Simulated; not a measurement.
**Zirconium, beta-Sn type under PBEsol: from relaxation to bulk modulus**

Aim: take zirconium in the beta-Sn type structure, relax it, solve it on a dense k-mesh, then scale the cell to 7 volumes from 88 to 112 % of the relaxed one and try a fit of the equation of state. Spin polarisation is left out. The k-meshes are 12×12×8 for the relaxation; 19×19×10 for the dense run; 13×13×7 for the volumes.

Computed with an electronic-structure code (DFT PBEsol, plane waves (420 eV) with PAW, scalar-relativistic; the PAW data stem from PBE, with regenerated cores, unless a step says otherwise).

## (1) The system as given

The structure is tetragonal, space group I4_1/amd (No. 141). Conventional cell: a = 5.637 Å, b = 5.637 Å, c = 3.078 Å, α = 90.00°, β = 90.00°, γ = 90.00°. Around Zr (site symmetry -4m2) lie 6 Zr at 2.92 to 3.08 Å.

As a file:

```cif
data_structure
_symmetry_space_group_name_H-M 'P 1'
_symmetry_Int_Tables_number 1
_cell_length_a 4.2724
_cell_length_b 4.2724
_cell_length_c 4.2724
_cell_angle_alpha 97.454
_cell_angle_beta 97.454
_cell_angle_gamma 137.779
_cell_volume 48.89
loop_
_atom_site_label
_atom_site_type_symbol
_atom_site_fract_x
_atom_site_fract_y
_atom_site_fract_z
_atom_site_occupancy
Zr1 Zr 0.00000 0.00000 0.00000 1
Zr2 Zr 0.75000 0.25000 0.50000 1
```

## (2) Geometry optimisation

Input file input.yaml:

```yaml
crystal:
  lattice:
    - [-2.8183043902, 2.8183043902, 1.538794197]
    - [2.8183043902, -2.8183043902, 1.538794197]
    - [2.8183043902, 2.8183043902, -1.538794197]
  atoms:
    - { symbol: Zr, position: [0.0, 0.0, 0.0] }
    - { symbol: Zr, position: [0.75, 0.25, 0.5] }
hamiltonian:
  xc: pbesol
  pseudopotentials:
    kind: paw
    paw:
      Zr: "pseudopotentials/Zr.paw"
basis:
  ecutwfc: 420
  fft_grid_basis: typed
kpoints:
  mp_grid: { grid: [12, 12, 8], shift: [0, 0, 0] }
magnetization:
  spin_polarized: false
scf:
  occupations: { method: fermi_dirac, width: 0.1 }
relax:
  max_steps: 60
  f_tol: 0.01
  cell: {}
```

On the command line:

```bash
> dft run input.yaml --threads 2 --pin off --max-ram 5120MiB --backend cpu --events-out ev --progress --plain --runs-dir out
```

Log:

```text
Warning: <dir> the record states the generating functional pbe (its physics header spells it `PBE`), which answers neither for hamiltonian.xc's functional nor for the pbesol family's — results may be inconsistent (PPs are generated against a specific XC)
Warning: crystal.symmetry: narrowed to the stabiliser of the k-point mesh — unitary ops 16 → 4; excluded 12 operations that carry a point of the 12×12×8 mesh (shift [0, 0, 0]) off the mesh (the run samples exactly the mesh kpoints.mp_grid names, as under crystal.symmetry.detect: false, and its converged state has the mesh's symmetry, not the crystal's; ε∞, the Born charges and the force constants of a linear response (`dielectric:` by the response, `phonons.method: dfpt`) are averaged over those of the crystal's operations that the state keeps within a tolerance, where `mesh_tensors`, `unaveraged_element` or `gamma_mean_max_change_ev_ang2` stands beside them; a row that `dielectric.field_direction` solves alone is averaged likewise, with nothing beside; a Γ-centred mesh of equal divisions is mapped onto itself by every operation and keeps the whole group, as does a half-shifted one under kpoints.further_shifts: images)
Warning: RAYON_NUM_THREADS=2 ignored (pool sized by the plan → 2); use --threads N
Engine: dft, x86_64-unknown-linux-gnu
Pseudopotentials: kind: paw
Pseudopotential: Zr, paw, valence charge 12, recommended cutoff 420 eV (normal), <dir>
Functional definition: PBEsol
  exchange = pbesol_x
  correlation = pbesol_c
Crystal: 2 atoms, lattice volume = 48.890 Å³
Basis set: ecut = 420 eV, 957 PW (Γ), exchange–correlation on 60×60×60 points (8 copies of the dense FFT grid, shifted against one another)
Bands: 16, of which v1, the nominal top of the filled ones, is band 12 counted from 1 (11 counted from 0)
Symmetry: 4 space group operations
k-points: 320 of 1152
Non-local potential: Zr, projectors of the file, l = 0: 3, l = 1: 2, l = 2: 2, l = 3: 2
PAW form: soft (Blöchl's): semilocal exchange-correlation on the pseudo side does not see the compensation charge
PAW frozen core: Zr, regenerated for the run's functional, and the local potential with it (the file was generated under x = pbe(κ = 0.804, μ = 0.2195149727645171), c = pbe(β = 0.06672455060314922))
PAW one-centre angular grid: Zr, 590 points (default); XC on 64 Gauss nodes
Initial density: superposition of atomic densities (neutral atoms: chi_scale 0, normalization atom), corrected by the library's trained network
Initial wavefunctions: pseudopotential atomic-orbital guess
Functional: x = pbesol(κ = 0.804, μ = 0.12345679012345678), c = pbesol(β = 0.046)
SCF iter   1: F=—  HF=-8256.303772 eV  |F-HF|=—  |Δ(HF+E_count)|=         —  Δρ=4.15e-3  dr2=7.46e-3  ethr=1.77e-3  ⟨swp⟩=4.9  Hψ=21705  notcnv=0
preconditioner: auto → Kerker (q_TF=auto, 2.423 Å⁻¹)  [metal: Δε(μ)=0.003 eV  Ē_g=3.126 eV  σ=0.100 eV  W_gap=0.01  n_scr=16 (ndim 8)  ℏωp=15.0 eV  f_vac=0.000  D(μ)=3.14/eV (n_scr^D=36)]
SCF iter   2: F=—  HF=-8256.301216 eV  |F-HF|=—  |Δ(HF+E_count)|=   2.56e-3  Δρ=2.14e-3  dr2=2.09e-3  ethr=3.11e-5  ⟨swp⟩=1.7  Hψ=9868  notcnv=0
SCF iter   3: F=—  HF=-8256.300863 eV  |F-HF|=—  |Δ(HF+E_count)|=   3.53e-4  Δρ=3.56e-4  dr2=5.69e-5  ethr=8.72e-6  ⟨swp⟩=2.4  Hψ=7750  notcnv=0
SCF iter   4: F=—  HF=-8256.300859 eV  |F-HF|=—  |Δ(HF+E_count)|=   3.90e-6  Δρ=7.61e-5  dr2=3.34e-6  ethr=2.37e-7  ⟨swp⟩=1.2  Hψ=5772  notcnv=0
SCF iter   5: F=—  HF=-8256.300858 eV  |F-HF|=—  |Δ(HF+E_count)|=   6.73e-7  Δρ=1.81e-5  dr2=1.14e-7  ethr=1.39e-8  ⟨swp⟩=2.0  Hψ=7151  notcnv=0
SCF iter   6: F=-8256.300858 eV  HF=-8256.300858 eV  |F-HF|=3.77e-10  |Δ(HF+E_count)|=  7.86e-10  Δρ=2.76e-6  dr2=1.94e-9  ethr=4.17e-10  ⟨swp⟩=3.7  Hψ=15688  notcnv=0
SCF 1 converged in 6 iterations: F = -8256.300858 eV  dr2 = 1.94e-9
relax step   1: F+E_penalty+E_count = -8256.30085834 eV  Δ(F+E_penalty+E_count) = +0.000e0 eV  max|allowed force component| = 1.382e-3 eV/Å  Δτ_max = 0.0000 Å  P = -6.026 GPa  Ω = 48.890 Å³  (6 SCF iters, dr2 threshold 1.00e-7 eV, accepted)
Crystal: 2 atoms, lattice volume = 42.210 Å³
Basis set: ecut = 420 eV, 821 PW (Γ), exchange–correlation on 60×60×60 points (8 copies of the dense FFT grid, shifted against one another)
Initial density: handed on by an earlier stage of this run
Initial wavefunctions: those handed on with the density
iter 1 solved again at ethr=1.86e-5 eV; its pass at ethr=3.10e-3 eV (dr2=4.47e-3 eV) is discarded
SCF iter   1: F=—  HF=-8256.326376 eV  |F-HF|=—  |Δ(HF+E_count)|=         —  Δρ=4.21e-3  dr2=4.53e-3  ethr=1.86e-5  ⟨swp⟩=2.2  Hψ=35916  notcnv=0
preconditioner: auto → Kerker (q_TF=auto, 2.483 Å⁻¹)  [metal: Δε(μ)=0.001 eV  Ē_g=3.597 eV  σ=0.100 eV  W_gap=0.00  n_scr=16 (ndim 8)  ℏωp=16.2 eV  f_vac=0.000  D(μ)=2.72/eV (n_scr^D=36)]
SCF iter   2: F=—  HF=-8256.325654 eV  |F-HF|=—  |Δ(HF+E_count)|=   7.22e-4  Δρ=2.13e-3  dr2=1.18e-3  ethr=1.86e-5  ⟨swp⟩=2.0  Hψ=7984  notcnv=0
SCF iter   3: F=—  HF=-8256.325502 eV  |F-HF|=—  |Δ(HF+E_count)|=   1.52e-4  Δρ=2.57e-4  dr2=3.07e-5  ethr=4.92e-6  ⟨swp⟩=2.4  Hψ=9012  notcnv=0
SCF iter   4: F=—  HF=-8256.325491 eV  |F-HF|=—  |Δ(HF+E_count)|=   1.09e-5  Δρ=4.01e-5  dr2=6.90e-7  ethr=1.28e-7  ⟨swp⟩=2.3  Hψ=6923  notcnv=0
SCF iter   5: F=-8256.325491 eV  HF=-8256.325491 eV  |F-HF|=2.53e-10  |Δ(HF+E_count)|=   9.81e-8  Δρ=7.67e-6  dr2=1.42e-8  ethr=8.33e-10  ⟨swp⟩=4.0  Hψ=18207  notcnv=0
SCF 2 converged in 5 iterations: F = -8256.325491 eV  dr2 = 1.42e-8
relax step   2: F+E_penalty+E_count = -8256.32549065 eV  Δ(F+E_penalty+E_count) = -2.463e-2 eV  max|allowed force component| = 1.553e-3 eV/Å  Δτ_max = 0.0002 Å  P = +6.261 GPa  Ω = 42.210 Å³  energy of the carried Pulay correction = +5.486e-4 eV  (5 SCF iters, dr2 threshold 2.00e-7 eV, accepted)
Crystal: 2 atoms, lattice volume = 45.352 Å³
Basis set: ecut = 420 eV, 869 PW (Γ), exchange–correlation on 60×60×60 points (8 copies of the dense FFT grid, shifted against one another)
iter 1 solved again at ethr=8.67e-6 eV; its pass at ethr=3.10e-3 eV (dr2=2.08e-3 eV) is discarded
SCF iter   1: F=—  HF=-8256.378807 eV  |F-HF|=—  |Δ(HF+E_count)|=         —  Δρ=2.53e-3  dr2=2.25e-3  ethr=8.67e-6  ⟨swp⟩=2.0  Hψ=33790  notcnv=0
preconditioner: auto → Kerker (q_TF=auto, 2.454 Å⁻¹)  [metal: Δε(μ)=0.002 eV  Ē_g=3.349 eV  σ=0.100 eV  W_gap=0.00  n_scr=16 (ndim 8)  ℏωp=15.6 eV  f_vac=0.000  D(μ)=2.95/eV (n_scr^D=36)]
SCF iter   2: F=—  HF=-8256.378362 eV  |F-HF|=—  |Δ(HF+E_count)|=   4.44e-4  Δρ=1.29e-3  dr2=6.21e-4  ethr=8.67e-6  ⟨swp⟩=1.1  Hψ=5198  notcnv=0
SCF iter   3: F=—  HF=-8256.378237 eV  |F-HF|=—  |Δ(HF+E_count)|=   1.26e-4  Δρ=1.80e-4  dr2=1.67e-5  ethr=2.59e-6  ⟨swp⟩=2.9  Hψ=9171  notcnv=0
SCF iter   4: F=—  HF=-8256.378231 eV  |F-HF|=—  |Δ(HF+E_count)|=   5.89e-6  Δρ=3.13e-5  dr2=4.16e-7  ethr=6.97e-8  ⟨swp⟩=2.2  Hψ=7012  notcnv=0
SCF iter   5: F=-8256.378231 eV  HF=-8256.378231 eV  |F-HF|=1.62e-9  |Δ(HF+E_count)|=   6.28e-8  Δρ=6.97e-6  dr2=1.43e-8  ethr=8.33e-10  ⟨swp⟩=4.0  Hψ=18114  notcnv=0
SCF 3 converged in 5 iterations: F = -8256.378231 eV  dr2 = 1.43e-8
relax step   3: F+E_penalty+E_count = -8256.37823091 eV  Δ(F+E_penalty+E_count) = -5.274e-2 eV  max|allowed force component| = 1.615e-4 eV/Å  Δτ_max = 0.0002 Å  P = -0.562 GPa  Ω = 45.352 Å³  energy of the carried Pulay correction = +2.814e-4 eV  (5 SCF iters, dr2 threshold 2.00e-7 eV, accepted)
[... from here on, the SCF cycles and remarks between the steps are left out ...]
relax step   4: F+E_penalty+E_count = -8256.37907348 eV  Δ(F+E_penalty+E_count) = -8.426e-4 eV  max|allowed force component| = 4.229e-4 eV/Å  Δτ_max = 0.0001 Å  P = -0.055 GPa  Ω = 45.075 Å³  energy of the carried Pulay correction = +3.047e-4 eV  (4 SCF iters, dr2 threshold 2.00e-7 eV, accepted)
relax step   5: F+E_penalty+E_count = -8256.37928935 eV  Δ(F+E_penalty+E_count) = -2.159e-4 eV  max|allowed force component| = 6.601e-4 eV/Å  Δτ_max = 0.0002 Å  P = +0.064 GPa  Ω = 45.007 Å³  energy of the carried Pulay correction = +3.106e-4 eV  (4 SCF iters, dr2 threshold 1.27e-7 eV, accepted)
relax step   6: F+E_penalty+E_count = -8256.38212098 eV  Δ(F+E_penalty+E_count) = -2.832e-3 eV  max|allowed force component| = 3.353e-3 eV/Å  Δτ_max = 0.0013 Å  P = +0.614 GPa  Ω = 44.687 Å³  energy of the carried Pulay correction = +3.390e-4 eV  (5 SCF iters, dr2 threshold 9.37e-8 eV, accepted)
relax step   7: F+E_penalty+E_count = -8256.41300827 eV  Δ(F+E_penalty+E_count) = -3.089e-2 eV  max|allowed force component| = 1.448e-2 eV/Å  Δτ_max = 0.0032 Å  P = +1.932 GPa  Ω = 43.863 Å³  energy of the carried Pulay correction = +4.120e-4 eV  (5 SCF iters, dr2 threshold 2.00e-7 eV, accepted)
relax step   8: F+E_penalty+E_count = -8256.53851482 eV  Δ(F+E_penalty+E_count) = -1.255e-1 eV  max|allowed force component| = 2.648e-2 eV/Å  Δτ_max = 0.0044 Å  P = +2.110 GPa  Ω = 43.447 Å³  energy of the carried Pulay correction = +4.481e-4 eV  (5 SCF iters, dr2 threshold 2.00e-7 eV, accepted)
relax step   9: F+E_penalty+E_count = -8256.71188259 eV  Δ(F+E_penalty+E_count) = -1.734e-1 eV  max|allowed force component| = 3.251e-2 eV/Å  Δτ_max = 0.0055 Å  P = +2.737 GPa  Ω = 42.930 Å³  energy of the carried Pulay correction = +4.923e-4 eV  (5 SCF iters, dr2 threshold 2.00e-7 eV, accepted)
relax step  10: F+E_penalty+E_count = -8256.87912992 eV  Δ(F+E_penalty+E_count) = -1.672e-1 eV  max|allowed force component| = 4.335e-2 eV/Å  Δτ_max = 0.0054 Å  P = +2.259 GPa  Ω = 43.055 Å³  energy of the carried Pulay correction = +4.783e-4 eV  (5 SCF iters, dr2 threshold 2.00e-7 eV, accepted)
relax step  11: F+E_penalty+E_count = -8257.04212125 eV  Δ(F+E_penalty+E_count) = -1.630e-1 eV  max|allowed force component| = 3.157e-2 eV/Å  Δτ_max = 0.0093 Å  P = +2.966 GPa  Ω = 42.764 Å³  energy of the carried Pulay correction = +5.017e-4 eV  (5 SCF iters, dr2 threshold 2.00e-7 eV, accepted)
relax step  12: F+E_penalty+E_count = -8257.14174255 eV  Δ(F+E_penalty+E_count) = -9.962e-2 eV  max|allowed force component| = 3.352e-3 eV/Å  Δτ_max = 0.0009 Å  P = +2.291 GPa  Ω = 43.031 Å³  energy of the carried Pulay correction = +4.768e-4 eV  (5 SCF iters, dr2 threshold 2.00e-7 eV, accepted)
relax step  13: F+E_penalty+E_count = -8257.17333403 eV  Δ(F+E_penalty+E_count) = -3.159e-2 eV  max|allowed force component| = 8.982e-3 eV/Å  Δτ_max = 0.0471 Å  P = +0.204 GPa  Ω = 43.880 Å³  energy of the carried Pulay correction = +4.021e-4 eV  (5 SCF iters, dr2 threshold 2.00e-7 eV, accepted)
relax step  14: F+E_penalty+E_count = -8257.19446564 eV  Δ(F+E_penalty+E_count) = -2.113e-2 eV  max|allowed force component| = 1.227e-2 eV/Å  Δτ_max = 0.0700 Å  P = -0.034 GPa  Ω = 44.044 Å³  energy of the carried Pulay correction = +3.868e-4 eV  (5 SCF iters, dr2 threshold 2.00e-7 eV, accepted)
relax step  15: F+E_penalty+E_count = -8257.20791242 eV  Δ(F+E_penalty+E_count) = -1.345e-2 eV  max|allowed force component| = 4.211e-2 eV/Å  Δτ_max = 0.1128 Å  P = -0.651 GPa  Ω = 44.451 Å³  energy of the carried Pulay correction = +3.506e-4 eV  (6 SCF iters, dr2 threshold 2.00e-7 eV, accepted)
relax step  16: F+E_penalty+E_count = -8257.21375672 eV  Δ(F+E_penalty+E_count) = -5.844e-3 eV  max|allowed force component| = 1.233e-2 eV/Å  Δτ_max = 0.0117 Å  P = +0.940 GPa  Ω = 43.722 Å³  energy of the carried Pulay correction = +4.121e-4 eV  (6 SCF iters, dr2 threshold 2.00e-7 eV, accepted)
relax step  17: F+E_penalty+E_count = -8257.21534554 eV  Δ(F+E_penalty+E_count) = -1.589e-3 eV  max|allowed force component| = 7.300e-3 eV/Å  Δτ_max = 0.0029 Å  P = -0.235 GPa  Ω = 44.560 Å³  energy of the carried Pulay correction = +3.456e-4 eV  (6 SCF iters, dr2 threshold 2.00e-7 eV, accepted)
relax step  18: F+E_penalty+E_count = -8257.22329130 eV  Δ(F+E_penalty+E_count) = -7.946e-3 eV  max|allowed force component| = 4.071e-3 eV/Å  Δτ_max = 0.0100 Å  P = +0.030 GPa  Ω = 44.274 Å³  energy of the carried Pulay correction = +3.671e-4 eV  (6 SCF iters, dr2 threshold 2.00e-7 eV, accepted)
relax step  19: F+E_penalty+E_count = -8257.22352258 eV  Δ(F+E_penalty+E_count) = -2.313e-4 eV  max|allowed force component| = 4.667e-4 eV/Å  Δτ_max = 0.0112 Å  P = +0.004 GPa  Ω = 44.285 Å³  energy of the carried Pulay correction = +3.661e-4 eV  (6 SCF iters, dr2 threshold 1.10e-7 eV, accepted)
relax step  20: F+E_penalty+E_count = -8257.27698168 eV  Δ(F+E_penalty+E_count) = -5.346e-2 eV  max|allowed force component| = 2.380e-3 eV/Å  Δτ_max = 0.0000 Å  P = +1.379 GPa  Ω = 44.285 Å³  stress off target by 3.87e0 GPa  SCF on the basis re-selected at this cell (its energy is not comparable with the rows above)  (6 SCF iters)
relax step  21: F+E_penalty+E_count = -8257.29954591 eV  Δ(F+E_penalty+E_count) = -2.256e-2 eV  max|allowed force component| = 9.177e-4 eV/Å  Δτ_max = 0.0412 Å  P = +0.202 GPa  Ω = 44.853 Å³  energy of the carried Pulay correction = -5.571e-5 eV  (6 SCF iters, dr2 threshold 2.00e-7 eV, accepted)
relax step  22: F+E_penalty+E_count = -8257.30298996 eV  Δ(F+E_penalty+E_count) = -3.444e-3 eV  max|allowed force component| = 1.818e-2 eV/Å  Δτ_max = 0.0495 Å  P = +0.427 GPa  Ω = 44.760 Å³  energy of the carried Pulay correction = -4.408e-5 eV  (6 SCF iters, dr2 threshold 2.00e-7 eV, accepted)
relax step  23: F+E_penalty+E_count = -8257.30398367 eV  Δ(F+E_penalty+E_count) = -9.937e-4 eV  max|allowed force component| = 8.904e-4 eV/Å  Δτ_max = 0.0212 Å  P = -0.052 GPa  Ω = 44.974 Å³  energy of the carried Pulay correction = -6.594e-5 eV  (4 SCF iters, dr2 threshold 2.00e-7 eV, accepted)
relax step  24: F+E_penalty+E_count = -8257.30402852 eV  Δ(F+E_penalty+E_count) = -4.486e-5 eV  max|allowed force component| = 7.418e-4 eV/Å  Δτ_max = 0.0047 Å  P = +0.002 GPa  Ω = 44.951 Å³  energy of the carried Pulay correction = -6.380e-5 eV  (4 SCF iters, dr2 threshold 3.83e-8 eV, accepted)
iter 1 solved again at ethr=7.04e-8 eV; its pass at ethr=3.10e-3 eV (dr2=1.69e-5 eV) is discarded
SCF iter   1: F=—  HF=-8257.304174 eV  |F-HF|=—  |Δ(HF+E_count)|=         —  Δρ=6.67e-5  dr2=1.69e-7  ethr=7.04e-8  ⟨swp⟩=3.8  Hψ=38089  notcnv=0
SCF iter   2: F=—  HF=-8257.304169 eV  |F-HF|=—  |Δ(HF+E_count)|=   5.26e-6  Δρ=3.45e-5  dr2=4.47e-8  ethr=7.03e-10  ⟨swp⟩=1.2  Hψ=5604  notcnv=0
SCF iter   3: F=—  HF=-8257.304169 eV  |F-HF|=—  |Δ(HF+E_count)|=   1.02e-7  Δρ=1.16e-6  dr2=1.86e-10  ethr=1.86e-10  ⟨swp⟩=2.3  Hψ=9031  notcnv=0
SCF iter   4: F=-8257.304169 eV  HF=-8257.304169 eV  |F-HF|=1.82e-12  |Δ(HF+E_count)|=  1.22e-10  Δρ=2.24e-7  dr2=1.59e-11  ethr=1.00e-12  ⟨swp⟩=5.2  Hψ=22923  notcnv=0
SCF 25 converged in 4 iterations: F = -8257.304169 eV  dr2 = 1.59e-11
relax step  25: F+E_penalty+E_count = -8257.30416881 eV  Δ(F+E_penalty+E_count) = -1.403e-4 eV  max|allowed force component| = 7.198e-4 eV/Å  Δτ_max = 0.0000 Å  P = +0.003 GPa  Ω = 44.951 Å³  stress off target by 1.26e-2 GPa  SCF on the basis re-selected at this cell (its energy is not comparable with the rows above)  (4 SCF iters)
basis re-selected at this cell: Δ(F+E_penalty+E_count) = -1.403e-4 eV, ΔP = +0.001 GPa vs the last step (what re-selecting the basis moved, of the pressure what is left beyond the Pulay correction that the steps carried, after the strain that the cell walked since its last selection, with what the two solves' SCF thresholds leave and, on support functions, any second-order correction that the steps lacked; it is no measure of the basis error at this ecutwfc). This SCF's stress stands 1.26e-2 GPa from its target on what of the cell is left free (relax.cell.stress_tol is 5.00e-2 GPa) and its largest allowed force component is 7.20e-4 eV/Å (relax.f_tol is 1.00e-2 eV/Å): within both
SCF converged after 4 iterations
Free energy (F): -8257.304169 eV
Harris-Foulkes:  -8257.304169 eV  (|F-HF|=1.82e-12)
Internal energy: -8257.233042 eV  (E = F + TS)
E sigma→0 (E₀):  -8257.268605 eV
Entropy (-TS):   -0.071127 eV (-35.563 meV/atom)
Fermi energy:    14.417751 eV
--- Per-component energies (eV) ---
  E_band       = -180.727173
  E_kinetic    = 666.859476
  E_local      = -1223.438943  (includes V_loc(G=0)·N_el)
  E_nonlocal   = 164.780448
  E_hartree    = 377.810718
  E_xc         = -320.936922
  E_vxc        = -380.721046  (∫ρ·V_xc dr)
  E_paw        = -5800.624269  (= ΣΔE_a)
  E_vpaw       = -163.828596  (= ΣTr[D̂ρ^β])
  E_aug_tail   = 0.000048  (compensation charges beyond the density's cutoff)
  E_ewald      = -2122.015039
  E_core_change = 0.331441  (= ΣΔE_core)
  E_smearing   = -0.071127  (= −TS)
  E_closure    = 0.000000  (closes the sum)
  Σ components = -8257.304169   (vs F -8257.304169, Δ=0.00e0)
--- Forces (eV/Å), atoms counted from 1 ---
  atom   1  Zr     0.00071979    -0.00071979     0.00000000
  atom   2  Zr    -0.00071979     0.00071979     0.00000000
  max |Σ_I F_I| component: 0.00e0 eV/Å
--- Stress (GPa, compression-positive) ---
        0.008271      -0.004315      -0.001236
       -0.004315       0.008271      -0.001236
       -0.001236      -0.001236      -0.006769
  P = ⅓ Tr σ = 0.0033 GPa (0.033 kbar)
--- Band table (eV; the first three rows and the last of 320) ---
  k-point 0: bands = ["-34.2000", "-34.0252", "-12.8113", "-11.8371", "-11.8345", "-11.6928", "-11.6844", "-11.6844", "8.7250", "11.3124", "15.3204", "15.3390", "15.3955", "15.7005", "16.0334", "16.0393"]
  k-point 1: bands = ["-34.1934", "-34.0320", "-12.7716", "-11.8314", "-11.8289", "-11.7387", "-11.6903", "-11.6902", "8.8598", "11.3079", "15.2554", "15.2726", "15.2928", "15.4488", "15.9350", "15.9407"]
  k-point 2: bands = ["-34.1748", "-34.0513", "-12.6575", "-11.8678", "-11.8150", "-11.8127", "-11.7070", "-11.7066", "9.2449", "11.2425", "14.9128", "15.0224", "15.1605", "15.1751", "15.7011", "15.7069"]
  k-point 319: bands = ["-34.0100", "-34.0100", "-12.7135", "-12.7135", "-11.9707", "-11.9707", "-11.9466", "-11.9466", "11.4719", "11.4719", "13.3000", "13.3000", "16.2317", "16.2317", "16.7602", "16.7602"]
--- Relaxed structure (23 steps of the walk, 23 accepted, 2 SCFs on fresh bases) ---
  F+E_penalty+E_count = -8257.30416881 eV   max|allowed force component| = 7.198e-4 eV/Å   (the final SCF, on the basis selected at the relaxed cell)
  cell:  # Å, volume = 44.9513 Å³
    - [-1.7578552318406737, 2.140239974818061, 1.569550827284558]
    - [2.140239974818061, -1.7578552318406737, 1.569550827284558]
    - [3.5676580692899433, 3.5676580692899433, -0.8692124701607237]
  atoms:
    - { symbol: Zr, position: [0.04202332197228942, -0.04202332197228942, -2.601896603948823e-33] }
    - { symbol: Zr, position: [0.7079766780277106, 0.2920233219722894, 0.5000000000000001] }
```

Run time: 4.7 min. Hardware: 2 threads of AMD EPYC 7R43 (Zen 3), shared host; peak memory 0.63 GiB.

Relaxation path:

| step | energy change (meV/atom) | largest force (eV/Å) | pressure (GPa) | volume (Å³/atom) |
| --- | --- | --- | --- | --- |
| 1 | 0.00 | 0.0014 | -6.03 | 24.445 |
| 2 | -12.32 | 0.0016 | 6.26 | 21.105 |
| 3 | -38.69 | 0.0002 | -0.56 | 22.676 |
| 4 | -39.11 | 0.0004 | -0.06 | 22.538 |
| 5 | -39.22 | 0.0007 | 0.06 | 22.504 |
| 6 | -40.63 | 0.0034 | 0.61 | 22.344 |
| 7 | -56.07 | 0.0145 | 1.93 | 21.931 |
| 8 | -118.83 | 0.0265 | 2.11 | 21.723 |
| 9 | -205.51 | 0.0325 | 2.74 | 21.465 |
| 10 | -289.14 | 0.0434 | 2.26 | 21.527 |
| 11 | -370.63 | 0.0316 | 2.97 | 21.382 |
| 12 | -420.44 | 0.0034 | 2.29 | 21.515 |
| 13 | -436.24 | 0.0090 | 0.20 | 21.940 |
| 14 | -446.80 | 0.0123 | -0.03 | 22.022 |
| 15 | -453.53 | 0.0421 | -0.65 | 22.225 |
| 16 | -456.45 | 0.0123 | 0.94 | 21.861 |
| 17 | -457.24 | 0.0073 | -0.24 | 22.280 |
| 18 | -461.22 | 0.0041 | 0.03 | 22.137 |
| 19 | -461.33 | 0.0005 | 0.00 | 22.143 |
| 20 | -488.06 | 0.0024 | 1.38 | 22.143 |
| 21 | -499.34 | 0.0009 | 0.20 | 22.427 |
| 22 | -501.07 | 0.0182 | 0.43 | 22.380 |
| 23 | -501.56 | 0.0009 | -0.05 | 22.487 |
| 24 | -501.59 | 0.0007 | 0.00 | 22.476 |
| 25 | -501.66 | 0.0007 | 0.00 | 22.476 |

Steps that repeat a cell are solved on a basis chosen anew, so their changes of energy are no gain of the relaxation.

The cell of the run, before and after:

|  | before | after | change |
| --- | --- | --- | --- |
| a (Å) | 4.272 | 3.183 | -25.5 % |
| b (Å) | 4.272 | 3.183 | -25.5 % |
| c (Å) | 4.272 | 5.120 | +19.8 % |
| α (°) | 97.45 | 90.00 | -7.6 % |
| β (°) | 97.45 | 90.00 | -7.6 % |
| γ (°) | 137.78 | 119.96 | -12.9 % |
| volume (Å³/atom) | 24.445 | 22.476 | -8.1 % |
| shortest distance (Å) | 2.921 | 3.151 | +7.8 % |
| space group (spins left aside) | I4_1/amd | P6_3/mmc | changed |

[end of part 1 of 2]
